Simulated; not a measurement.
# Ge₂HO (doublet): trial inputs and their diagnosis at a displaced geometry (v2), part 2 of 2

Gaussian basis; the settings change from run to run. Earlier steps stand in the parts before.

## 5. How the runs ended

What follows sums up all 2 parts.

```
attempt                 level          ended                                           cause    time
      1        FCI/def2-TZVPP        refused    "diis_vectors" apply only to coupled cluster  0.03 s
      2       FCI/aug-cc-pVTZ  out of memory  the method is too large for the memory allowed    19 s
      3  BCCD on ROHF/cc-pVDZ      converged   far too many unpaired electrons are asked for    41 s
```

1 refused, 1 out of memory, 1 converged. The input that converges on a wrong geometry or spin is the dangerous one: no error points at it, so geometry and ⟨S²⟩ have to be checked.
